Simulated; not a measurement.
# AlB2N3: what a guessed cell relaxes into

The task: take a trial cell of AlB2N3 to zero force and stress.

Method: DFT PBE, scalar-relativistic, plane waves, PAW.

### 1 The system as given

It takes space group P3m1 (No. 156, trigonal). The conventional cell has a = 3.079 Å, b = 3.079 Å, c = 7.542 Å, α = 90.00°, β = 90.00°, γ = 120.00°. Al (site symmetry 3m) is surrounded by 4 N at 1.89 Å. B (site symmetry 3m) has 4 N at 1.89 Å as nearest neighbours. N (site symmetry 3m) has 3 B at 1.89 Å and 1 Al at 1.89 Å as nearest neighbours. N (site symmetry 3m) is surrounded by 3 Al at 1.89 Å and 1 B at 1.89 Å. N (site symmetry 3m) is surrounded by 4 B at 1.89 Å.

As a file:

```xyz
6
Lattice="3.0788 0.0000 0.0000 -1.5394 2.6663 0.0000 0.0000 0.0000 7.5416" Properties=species:S:1:pos:R:3 pbc="T T T"
Al    1.5394    0.8888    2.5139
B     0.0000    0.0000    0.0000
B     0.0000    1.7776    5.0277
N     1.5394    0.8888    0.6285
N     0.0000    1.7776    3.1423
N     0.0000    0.0000    5.6562
```

The start is an ordering of an alloy on its end members' structure types: elements ordered on the sites of the BN type, B/Al on B (P3m1, No. 156).

### 2 The guess as it stands, on a coarse mesh

File input.yaml:

```yaml
crystal:
  lattice:
    - [3.07883437, 0.0, 0.0]
    - [-1.53941719, 2.66634878, 0.0]
    - [0.0, 0.0, 7.54157322]
  atoms:
    - { symbol: Al, position: [0.66666667, 0.33333333, 0.33333333] }
    - { symbol: B, position: [0.0, 0.0, 0.0] }
    - { symbol: B, position: [0.33333333, 0.66666667, 0.66666667] }
    - { symbol: "N", position: [0.66666667, 0.33333333, 0.08333333] }
    - { symbol: "N", position: [0.33333333, 0.66666667, 0.41666667] }
    - { symbol: "N", position: [0.0, 0.0, 0.75] }
basis:
  ecutwfc: 420
kpoints:
  mp_grid: { grid: [6, 6, 2] }
hamiltonian:
  xc: pbe
scf:
  occupations: { method: gaussian, width: 0.1 }
  lower_state_search: "off"
output:
  forces: true
  stress: true
  eigenvalues: true
```

Run with:

```
$ dft run input.yaml --threads 1 --pin off --max-ram 2560MiB --backend cpu --events-out ev --progress --plain --runs-dir out
```

Standard output, cut to the lines that bear on the results:

```text
Warning: RAYON_NUM_THREADS=1 ignored (pool sized by the plan → 1); use --threads N
[...]
Pseudopotentials: kind: paw
Pseudopotential: Al, paw, valence charge 3, recommended cutoff 420 eV (normal), Al.paw
Pseudopotential: B, paw, valence charge 3, recommended cutoff 420 eV (normal), B.paw
Pseudopotential: N, paw, valence charge 5, recommended cutoff 420 eV (normal), N.paw
Functional definition: PBE
[...]
Crystal: 6 atoms, lattice volume = 61.911 Å³
Basis set: ecut = 420 eV, 1213 PW (Γ), exchange–correlation on 48×48×108 points (8 copies of the dense FFT grid, shifted against one another)
Bands: 18, of which v1, the nominal top of the filled ones, is band 12 counted from 1 (11 counted from 0)
Symmetry: 6 space group operations
Space group: P3m1 (ITA 156), of the structure as read, at distance tolerance 4.0e-5 Å
k-points: 14 of 72 (time reversal used)
[...]
SCF iter   1: F=—  HF=-2002.723363 eV  |F-HF|=—  |Δ(HF+E_count)|=         —  Δρ=3.22e-3  dr2=2.10e-2  ethr=1.77e-3  ⟨swp⟩=5.4  Hψ=1295  notcnv=0
[...]
SCF iter   6: F=-2002.719257 eV  HF=-2002.719257 eV  |F-HF|=1.56e-8  |Δ(HF+E_count)|=   1.38e-7  Δρ=8.94e-6  dr2=5.14e-8  ethr=4.17e-10  ⟨swp⟩=6.4  Hψ=1091  notcnv=0
[...]
SCF converged after 6 iterations
Free energy (F): -2002.719257 eV
[...]
E sigma→0 (E₀):  -2002.719257 eV
Fermi energy:    6.593753 eV
[...]
--- Forces (eV/Å), atoms counted from 1 ---
  atom   1  Al    -0.00000000     0.00000000     1.12959410
  atom   2  B     -0.00000000     0.00000000    -0.80629586
  atom   3  B     -0.00000000     0.00000000    -0.05838837
  atom   4  N      0.00000000    -0.00000000    -3.01851963
  atom   5  N      0.00000000     0.00000000     2.59324920
  atom   6  N      0.00000000    -0.00000000     0.16032959
[...]
--- Stress (GPa, compression-positive) ---
      -43.531974      -0.000000      -0.000000
       -0.000000     -43.531974      -0.000000
       -0.000000      -0.000000     -44.863508
  P = ⅓ Tr σ = -43.9758 GPa (-439.758 kbar)
--- Band table (eV; the first three rows and the last of 14) ---
  k-point 0: bands = ["-10.0854", "-8.8130", "-8.5591", "-0.1942", "0.3062", "4.2174", "4.2174", "4.4847", "4.4847", "5.0931", "5.1535", "5.1535", "8.0316", "9.2686", "11.1956", "11.7132", "11.7132"]
[...]
```

Run time: 1.3 s. Hardware: 1 thread of Arm Neoverse V2, shared host; peak memory 0.29 GiB.

From the probe: pressure -44.0 GPa, largest force 3.02 eV/Å, gap on this mesh 2.88 eV. A cheap, loose relaxation comes first.

### 3 A loose first relaxation

input.yaml: that of step 2 with these lines changed.

```diff
@@ -25 +25,6 @@
   eigenvalues: true
+relax:
+  adjacent_minimum: "off"
+  f_tol: 0.04
+  max_steps: 70
+  cell: { stress_tol: 0.4 }
```

Run with:

```
$ dft run input.yaml --threads 1 --pin off --max-ram 2560MiB --backend cpu --events-out ev --progress --plain --runs-dir out
```

Standard output:

```text
Warning: RAYON_NUM_THREADS=1 ignored (pool sized by the plan → 1); use --threads N
Engine: dft, aarch64-unknown-linux-gnu
[... 5 set-up lines as earlier in the session ...]
  parameter kappa = 0.804
  parameter beta = 0.06672455060314922
  exchange = pbe_x(kappa = kappa, mu = beta*pi^2/3)
  correlation = pbe_c(beta = beta)
Crystal: 6 atoms, lattice volume = 61.911 Å³
Basis set: ecut = 420 eV, 1213 PW (Γ), exchange–correlation on 48×48×108 points (8 copies of the dense FFT grid, shifted against one another)
Bands: 18, of which v1, the nominal top of the filled ones, is band 12 counted from 1 (11 counted from 0)
[... 2 set-up lines as earlier in the session ...]
k-points: 14 of 72 (time reversal used)
Non-local potential: Al, projectors of the file, l = 0: 2, l = 1: 2, l = 2: 1
Non-local potential: B, projectors of the file, l = 0: 2, l = 1: 2, l = 2: 1
Non-local potential: N, projectors of the file, l = 0: 2, l = 1: 2, l = 2: 1
PAW form: soft (Blöchl's): semilocal exchange-correlation on the pseudo side does not see the compensation charge
PAW one-centre angular grid: Al, 110 points (default); XC on 64 Gauss nodes
PAW one-centre angular grid: B, 110 points (default); XC on 64 Gauss nodes
PAW one-centre angular grid: N, 110 points (default); XC on 64 Gauss nodes
Initial density: superposition of atomic densities (neutral atoms: chi_scale 0, normalization atom), corrected by the library's trained network
Initial wavefunctions: pseudopotential atomic-orbital guess
Functional: x = pbe(κ = 0.804, μ = 0.2195149727645171), c = pbe(β = 0.06672455060314922)
SCF iter   1: F=—  HF=-2002.723363 eV  |F-HF|=—  |Δ(HF+E_count)|=         —  Δρ=3.22e-3  dr2=2.10e-2  ethr=1.77e-3  ⟨swp⟩=5.4  Hψ=1295  notcnv=0
preconditioner: auto → none  [insulator: Δε(μ)=2.965 eV  Ē_g=11.977 eV  σ=0.100 eV  W_gap=1.00  n_scr=4 (ndim 8)  ℏωp=23.1 eV  f_vac=0.000  D(μ)=0.00/eV (n_scr^D=0)  ε∞_Penn≈4.7]
SCF iter   2: F=—  HF=-2002.719658 eV  |F-HF|=—  |Δ(HF+E_count)|=   3.71e-3  Δρ=1.33e-3  dr2=1.79e-3  ethr=8.75e-5  ⟨swp⟩=1.1  Hψ=374  notcnv=0  defer=1
SCF iter   3: F=—  HF=-2002.719418 eV  |F-HF|=—  |Δ(HF+E_count)|=   2.39e-4  Δρ=5.39e-4  dr2=2.64e-4  ethr=7.46e-6  ⟨swp⟩=2.1  Hψ=337  notcnv=0  defer=1
SCF iter   4: F=—  HF=-2002.719408 eV  |F-HF|=—  |Δ(HF+E_count)|=   1.09e-5  Δρ=1.82e-4  dr2=9.29e-6  ethr=1.10e-6  ⟨swp⟩=2.6  Hψ=355  notcnv=0  defer=1
SCF iter   5: F=—  HF=-2002.719256 eV  |F-HF|=—  |Δ(HF+E_count)|=   1.51e-4  Δρ=4.05e-5  dr2=6.17e-7  ethr=3.87e-8  ⟨swp⟩=2.1  Hψ=356  notcnv=0  defer=1
SCF iter   6: F=-2002.719257 eV  HF=-2002.719257 eV  |F-HF|=1.55e-8  |Δ(HF+E_count)|=   1.39e-7  Δρ=8.94e-6  dr2=5.13e-8  ethr=4.17e-10  ⟨swp⟩=8.0  Hψ=1193  notcnv=0
SCF 1 converged in 6 iterations: F = -2002.719257 eV  dr2 = 5.13e-8
relax step   1: F+E_penalty+E_count = -2002.71925659 eV  Δ(F+E_penalty+E_count) = +0.000e0 eV  max|allowed force component| = 3.019e0 eV/Å  Δτ_max = 0.0000 Å  P = -43.976 GPa  Ω = 61.911 Å³  (6 SCF iters, dr2 threshold 1.00e-7 eV, accepted)
Crystal: 6 atoms, lattice volume = 54.459 Å³
Basis set: ecut = 420 eV, 1043 PW (Γ), exchange–correlation on 48×48×108 points (8 copies of the dense FFT grid, shifted against one another)
Initial density: handed on by an earlier stage of this run
Initial wavefunctions: those handed on with the density
iter 1 solved again at ethr=1.75e-3 eV; its pass at ethr=3.10e-3 eV (dr2=4.21e-1 eV) is discarded
SCF iter   1: F=—  HF=-2005.249769 eV  |F-HF|=—  |Δ(HF+E_count)|=         —  Δρ=2.74e-2  dr2=4.24e-1  ethr=1.75e-3  ⟨swp⟩=1.0  Hψ=1711  notcnv=0
preconditioner: auto → none  [insulator: Δε(μ)=3.736 eV  Ē_g=13.406 eV  σ=0.100 eV  W_gap=1.00  n_scr=4 (ndim 8)  ℏωp=24.7 eV  f_vac=0.000  D(μ)=0.00/eV (n_scr^D=0)  ε∞_Penn≈4.4]
SCF iter   2: F=—  HF=-2005.136457 eV  |F-HF|=—  |Δ(HF+E_count)|=   1.13e-1  Δρ=7.68e-3  dr2=2.17e-2  ethr=1.75e-3  ⟨swp⟩=2.1  Hψ=453  notcnv=0
SCF iter   3: F=—  HF=-2005.134039 eV  |F-HF|=—  |Δ(HF+E_count)|=   2.42e-3  Δρ=3.45e-3  dr2=3.75e-3  ethr=9.02e-5  ⟨swp⟩=2.0  Hψ=463  notcnv=0
SCF iter   4: F=—  HF=-2005.134359 eV  |F-HF|=—  |Δ(HF+E_count)|=   3.20e-4  Δρ=6.03e-4  dr2=3.28e-4  ethr=1.56e-5  ⟨swp⟩=2.6  Hψ=403  notcnv=0
SCF iter   5: F=—  HF=-2005.134273 eV  |F-HF|=—  |Δ(HF+E_count)|=   8.61e-5  Δρ=1.82e-4  dr2=9.56e-6  ethr=1.37e-6  ⟨swp⟩=2.0  Hψ=358  notcnv=0
SCF iter   6: F=-2005.134277 eV  HF=-2005.134277 eV  |F-HF|=1.16e-7  |Δ(HF+E_count)|=   4.80e-6  Δρ=2.67e-5  dr2=2.44e-7  ethr=2.50e-9  ⟨swp⟩=6.2  Hψ=1306  notcnv=0
SCF 2 converged in 6 iterations: F = -2005.134277 eV  dr2 = 2.44e-7
relax step   2: F+E_penalty+E_count = -2005.13427746 eV  Δ(F+E_penalty+E_count) = -2.415e0 eV  max|allowed force component| = 2.050e0 eV/Å  Δτ_max = 0.1061 Å  P = -35.228 GPa  Ω = 54.459 Å³  energy of the carried Pulay correction = +2.560e-2 eV  (6 SCF iters, dr2 threshold 6.00e-7 eV, accepted)
Crystal: 6 atoms, lattice volume = 46.842 Å³
Basis set: ecut = 420 eV, 923 PW (Γ), exchange–correlation on 48×48×108 points (8 copies of the dense FFT grid, shifted against one another)
iter 1 solved again at ethr=3.10e-3 eV; its pass at ethr=3.10e-3 eV (dr2=7.44e-1 eV) is discarded
SCF iter   1: F=—  HF=-2006.874411 eV  |F-HF|=—  |Δ(HF+E_count)|=         —  Δρ=3.88e-2  dr2=7.47e-1  ethr=3.10e-3  ⟨swp⟩=1.1  Hψ=1729  notcnv=0
preconditioner: auto → none  [insulator: Δε(μ)=3.601 eV  Ē_g=14.978 eV  σ=0.100 eV  W_gap=1.00  n_scr=4 (ndim 8)  ℏωp=26.6 eV  f_vac=0.000  D(μ)=0.00/eV (n_scr^D=0)  ε∞_Penn≈4.1]
SCF iter   2: F=—  HF=-2006.656191 eV  |F-HF|=—  |Δ(HF+E_count)|=   2.18e-1  Δρ=9.76e-3  dr2=3.38e-2  ethr=3.10e-3  ⟨swp⟩=2.1  Hψ=468  notcnv=0
SCF iter   3: F=—  HF=-2006.650528 eV  |F-HF|=—  |Δ(HF+E_count)|=   5.66e-3  Δρ=4.16e-3  dr2=5.63e-3  ethr=1.41e-4  ⟨swp⟩=2.0  Hψ=463  notcnv=0  defer=1
SCF iter   4: F=—  HF=-2006.650602 eV  |F-HF|=—  |Δ(HF+E_count)|=   7.40e-5  Δρ=7.24e-4  dr2=3.40e-4  ethr=2.35e-5  ⟨swp⟩=2.6  Hψ=404  notcnv=0  defer=1
SCF iter   5: F=—  HF=-2006.650569 eV  |F-HF|=—  |Δ(HF+E_count)|=   3.32e-5  Δρ=2.24e-4  dr2=9.84e-6  ethr=1.41e-6  ⟨swp⟩=2.1  Hψ=356  notcnv=0  defer=1
SCF iter   6: F=-2006.650577 eV  HF=-2006.650577 eV  |F-HF|=1.69e-7  |Δ(HF+E_count)|=   7.66e-6  Δρ=2.65e-5  dr2=1.53e-7  ethr=2.50e-9  ⟨swp⟩=8.1  Hψ=1327  notcnv=0
SCF 3 converged in 6 iterations: F = -2006.650577 eV  dr2 = 1.53e-7
relax step   3: F+E_penalty+E_count = -2006.65057672 eV  Δ(F+E_penalty+E_count) = -1.516e0 eV  max|allowed force component| = 1.156e0 eV/Å  Δτ_max = 0.1201 Å  P = -8.400 GPa  Ω = 46.842 Å³  energy of the carried Pulay correction = +5.542e-2 eV  (6 SCF iters, dr2 threshold 6.00e-7 eV, accepted)
[... 11 lines left out ...]
relax step   4: F+E_penalty+E_count = -2006.73427548 eV  Δ(F+E_penalty+E_count) = -8.370e-2 eV  max|allowed force component| = 8.451e-1 eV/Å  Δτ_max = 0.0622 Å  P = +3.654 GPa  Ω = 44.578 Å³  energy of the carried Pulay correction = +6.510e-2 eV  (6 SCF iters, dr2 threshold 6.00e-7 eV, accepted)
[... 12 lines left out ...]
relax step   5: F+E_penalty+E_count = -2006.74166600 eV  Δ(F+E_penalty+E_count) = -7.391e-3 eV  max|allowed force component| = 4.498e-1 eV/Å  Δτ_max = 0.0155 Å  P = -1.222 GPa  Ω = 45.230 Å³  energy of the carried Pulay correction = +6.227e-2 eV  (6 SCF iters, dr2 threshold 6.00e-7 eV, accepted)
[... 12 lines left out ...]
relax step   6: F+E_penalty+E_count = -2006.75088307 eV  Δ(F+E_penalty+E_count) = -9.217e-3 eV  max|allowed force component| = 1.126e-1 eV/Å  Δτ_max = 0.0173 Å  P = -0.143 GPa  Ω = 45.111 Å³  energy of the carried Pulay correction = +6.279e-2 eV  (6 SCF iters, dr2 threshold 6.00e-7 eV, accepted)
[... 12 lines left out ...]
relax step   7: F+E_penalty+E_count = -2006.75125497 eV  Δ(F+E_penalty+E_count) = -3.719e-4 eV  max|allowed force component| = 3.303e-2 eV/Å  Δτ_max = 0.0029 Å  P = +0.009 GPa  Ω = 45.094 Å³  energy of the carried Pulay correction = +6.286e-2 eV  (6 SCF iters, dr2 threshold 6.00e-7 eV, accepted)
[... 12 lines left out ...]
relax step   8: F+E_penalty+E_count = -2006.73356452 eV  Δ(F+E_penalty+E_count) = +1.769e-2 eV  max|allowed force component| = 3.111e-2 eV/Å  Δτ_max = 0.0000 Å  P = -0.653 GPa  Ω = 45.094 Å³  stress off target by 8.13e-1 GPa  SCF on the basis re-selected at this cell (its energy is not comparable with the rows above)  (6 SCF iters)
[... 14 lines left out ...]
relax step   9: F+E_penalty+E_count = -2006.73432708 eV  Δ(F+E_penalty+E_count) = -7.626e-4 eV  max|allowed force component| = 2.328e-3 eV/Å  Δτ_max = 0.0011 Å  P = +0.015 GPa  Ω = 44.986 Å³  energy of the carried Pulay correction = +5.259e-4 eV  (6 SCF iters, dr2 threshold 6.00e-7 eV, accepted)
iter 1 solved again at ethr=3.74e-8 eV; its pass at ethr=3.10e-3 eV (dr2=8.97e-6 eV) is discarded
SCF iter   1: F=—  HF=-2006.733900 eV  |F-HF|=—  |Δ(HF+E_count)|=         —  Δρ=1.86e-5  dr2=3.51e-8  ethr=3.74e-8  ⟨swp⟩=3.0  Hψ=2004  notcnv=0
preconditioner: auto → none  [insulator: Δε(μ)=3.046 eV  Ē_g=15.155 eV  σ=0.100 eV  W_gap=1.00  n_scr=4 (ndim 8)  ℏωp=27.1 eV  f_vac=0.000  D(μ)=0.00/eV (n_scr^D=0)  ε∞_Penn≈4.2]
SCF iter   2: F=—  HF=-2006.733831 eV  |F-HF|=—  |Δ(HF+E_count)|=   6.94e-5  Δρ=9.84e-6  dr2=1.58e-8  ethr=1.46e-10  ⟨swp⟩=3.0  Hψ=452  notcnv=0
iter 3 did not close the SCF: its close was put off for the readings that it lacked (scf_convergence_deferred on its scf_iter line)
SCF iter   3: F=-2006.733831 eV  HF=-2006.733831 eV  |F-HF|=5.60e-9  |Δ(HF+E_count)|=   8.47e-9  Δρ=5.49e-6  dr2=2.77e-9  ethr=6.58e-11  ⟨swp⟩=2.8  Hψ=378  notcnv=0
iter 4 did not close the SCF: its close was put off for the readings that it lacked (scf_convergence_deferred on its scf_iter line)
SCF iter   4: F=-2006.733831 eV  HF=-2006.733831 eV  |F-HF|=1.17e-10  |Δ(HF+E_count)|=   6.17e-9  Δρ=8.90e-7  dr2=3.23e-10  ethr=1.15e-11  ⟨swp⟩=2.4  Hψ=420  notcnv=0
iter 5 did not close the SCF: its close was put off for the readings that it lacked (scf_convergence_deferred on its scf_iter line)
SCF iter   5: F=-2006.733831 eV  HF=-2006.733831 eV  |F-HF|=1.14e-11  |Δ(HF+E_count)|=  6.59e-11  Δρ=2.31e-7  dr2=2.15e-11  ethr=1.35e-12  ⟨swp⟩=2.1  Hψ=362  notcnv=0
SCF iter   6: F=-2006.733831 eV  HF=-2006.733831 eV  |F-HF|=1.82e-12  |Δ(HF+E_count)|=  1.82e-12  Δρ=9.24e-8  dr2=3.44e-12  ethr=1.00e-12  ⟨swp⟩=1.0  Hψ=560  notcnv=0
SCF 10 converged in 6 iterations: F = -2006.733831 eV  dr2 = 3.44e-12
relax step  10: F+E_penalty+E_count = -2006.73383094 eV  Δ(F+E_penalty+E_count) = +4.961e-4 eV  max|allowed force component| = 2.292e-3 eV/Å  Δτ_max = 0.0000 Å  P = -0.002 GPa  Ω = 44.986 Å³  stress off target by 1.90e-2 GPa  SCF on the basis re-selected at this cell (its energy is not comparable with the rows above)  (6 SCF iters)
basis re-selected at this cell: Δ(F+E_penalty+E_count) = +4.961e-4 eV, ΔP = -0.017 GPa vs the last step (what re-selecting the basis moved, of the pressure what is left beyond the Pulay correction that the steps carried, after the strain that the cell walked since its last selection, with what the two solves' SCF thresholds leave and, on support functions, any second-order correction that the steps lacked; it is no measure of the basis error at this ecutwfc). This SCF's stress stands 1.90e-2 GPa from its target on what of the cell is left free (relax.cell.stress_tol is 4.00e-1 GPa) and its largest allowed force component is 2.29e-3 eV/Å (relax.f_tol is 4.00e-2 eV/Å): within both
SCF converged after 6 iterations
Free energy (F): -2006.733831 eV
Harris-Foulkes:  -2006.733831 eV  (|F-HF|=1.82e-12)
Internal energy: -2006.733831 eV  (E = F + TS)
E sigma→0 (E₀):  -2006.733831 eV
Fermi energy:    10.958324 eV
--- Per-component energies (eV) ---
  E_band       = 59.521938
  E_kinetic    = 522.926862
  E_local      = -637.727192  (includes V_loc(G=0)·N_el)
  E_nonlocal   = 169.078036
  E_hartree    = 205.455751
  E_xc         = -286.768426
  E_vxc        = -337.767460  (∫ρ·V_xc dr)
  E_paw        = -1007.960477  (= ΣΔE_a)
  E_vpaw       = -67.900093  (= ΣTr[D̂ρ^β])
  E_aug_tail   = 0.000296  (compensation charges beyond the density's cutoff)
  E_ewald      = -971.738681
  E_smearing   = -0.000000  (= −TS)
  E_closure    = 0.000000  (closes the sum)
  Σ components = -2006.733831   (vs F -2006.733831, Δ=0.00e0)
--- Forces (eV/Å), atoms counted from 1 ---
  atom   1  Al    -0.00000000     0.00000000    -0.00052838
  atom   2  B     -0.00000000     0.00000000    -0.00098305
  atom   3  B     -0.00000000     0.00000000     0.00113195
  atom   4  N      0.00000000    -0.00000000     0.00228716
  atom   5  N      0.00000000    -0.00000000     0.00010632
  atom   6  N      0.00000000    -0.00000000    -0.00204298
  max |Σ_I F_I| component: 2.90e-5 eV/Å
--- Stress (GPa, compression-positive) ---
        0.006443       0.000000      -0.000000
       -0.000000       0.006443      -0.000000
       -0.000000      -0.000000      -0.019046
  P = ⅓ Tr σ = -0.0021 GPa (-0.021 kbar)
--- Band table (eV; the first three rows and the last of 14) ---
  k-point 0: bands = ["-8.8693", "-6.9660", "-6.2260", "1.8530", "3.0642", "7.5332", "7.5332", "8.3952", "8.3952", "8.8049", "9.4361", "9.4361", "14.6898", "16.4167", "17.0568", "17.4712", "17.4712", "18.6734"]
  k-point 1: bands = ["-8.6327", "-7.7913", "-5.3781", "0.3195", "5.7592", "7.0204", "7.5209", "7.5209", "8.4476", "8.4476", "9.3798", "9.3798", "14.9936", "16.4420", "17.3036", "17.6761", "17.6761", "18.4730"]
  k-point 2: bands = ["-8.3796", "-6.5455", "-5.8279", "2.1436", "3.2796", "5.6534", "6.7098", "6.7533", "7.6116", "7.9765", "8.6418", "9.1140", "14.9388", "16.6558", "17.4985", "18.3548", "18.5773", "18.8470"]
  k-point 13: bands = ["-4.9510", "-4.6856", "-4.5508", "1.4651", "1.7958", "2.4553", "3.9982", "4.3918", "5.1884", "5.6184", "5.8481", "6.5376", "14.9546", "16.9879", "18.1596", "19.0676", "20.3273", "20.3965"]
--- Relaxed structure (8 steps of the walk, 8 accepted, 2 SCFs on fresh bases) ---
  F+E_penalty+E_count = -2006.73383094 eV   max|allowed force component| = 2.292e-3 eV/Å   (the final SCF, on the basis selected at the relaxed cell)
  cell:  # Å, volume = 44.9864 Å³
    - [2.7629054582849433, 2.5905326125361945e-9, -3.952946303216197e-17]
    - [-1.3814527313859388, 2.3927463138341816, -3.0814879110195774e-33]
    - [-9.682701429538867e-17, -5.590310288931862e-17, 6.80484669417353]
  atoms:
    - { symbol: Al, position: [0.6666666666666665, 0.3333333333333333, 0.33497804375017765] }
    - { symbol: B, position: [-4.207840309194265e-18, -2.1039201545971294e-18, -0.0200999642458313] }
    - { symbol: B, position: [0.33333333333333326, 0.6666666666666666, 0.674678080564362] }
    - { symbol: N, position: [0.6666666666666665, 0.3333333333333333, 0.056657000760933926] }
    - { symbol: N, position: [0.3333333333333332, 0.6666666666666666, 0.4504805248413594] }
    - { symbol: N, position: [6.921625600060767e-19, 3.4608128000303833e-19, 0.7533063143289982] }
```

Run time: 16 s. Hardware: 1 thread of Arm Neoverse V2, shared host; peak memory 0.31 GiB.

Step by step:

| step | energy from step 1 (eV/cell) | largest force component (eV/Å) | pressure (GPa) | volume (Å³) |
| --- | --- | --- | --- | --- |
| 1 | 0.0000 | 3.0185 | -43.98 | 61.91 |
| 2 | -2.4150 | 2.0503 | -35.23 | 54.46 |
| 3 | -3.9313 | 1.1561 | -8.40 | 46.84 |
| 4 | -4.0150 | 0.8451 | 3.65 | 44.58 |
| 5 | -4.0224 | 0.4498 | -1.22 | 45.23 |
| 6 | -4.0316 | 0.1126 | -0.14 | 45.11 |
| 7 | -4.0320 | 0.0330 | 0.01 | 45.09 |
| 8 | -4.0143 | 0.0311 | -0.65 | 45.09 |
| 9 | -4.0151 | 0.0023 | 0.02 | 44.99 |
| 10 | -4.0146 | 0.0023 | 0.00 | 44.99 |

Step 1 is the start. Steps 8, 10 each repeat the geometry before them on a plane-wave basis chosen anew, so the energy can jump there without any move.

|  | before | after | change |
| --- | --- | --- | --- |
| a (Å) | 3.079 | 2.763 | -10.3 % |
| b (Å) | 3.079 | 2.763 | -10.3 % |
| c (Å) | 7.542 | 6.805 | -9.8 % |
| volume (Å³/atom) | 10.32 | 7.50 | -27.3 % |
| shortest distance (Å) | 1.885 | 1.526 | -19.1 % |
| space group (0.01 Å) | P3m1 | P3m1 | same |

Forces and stress were held to the start's 6 operations: a distortion of lower symmetry was not tested.

[end of part 1 of 2]
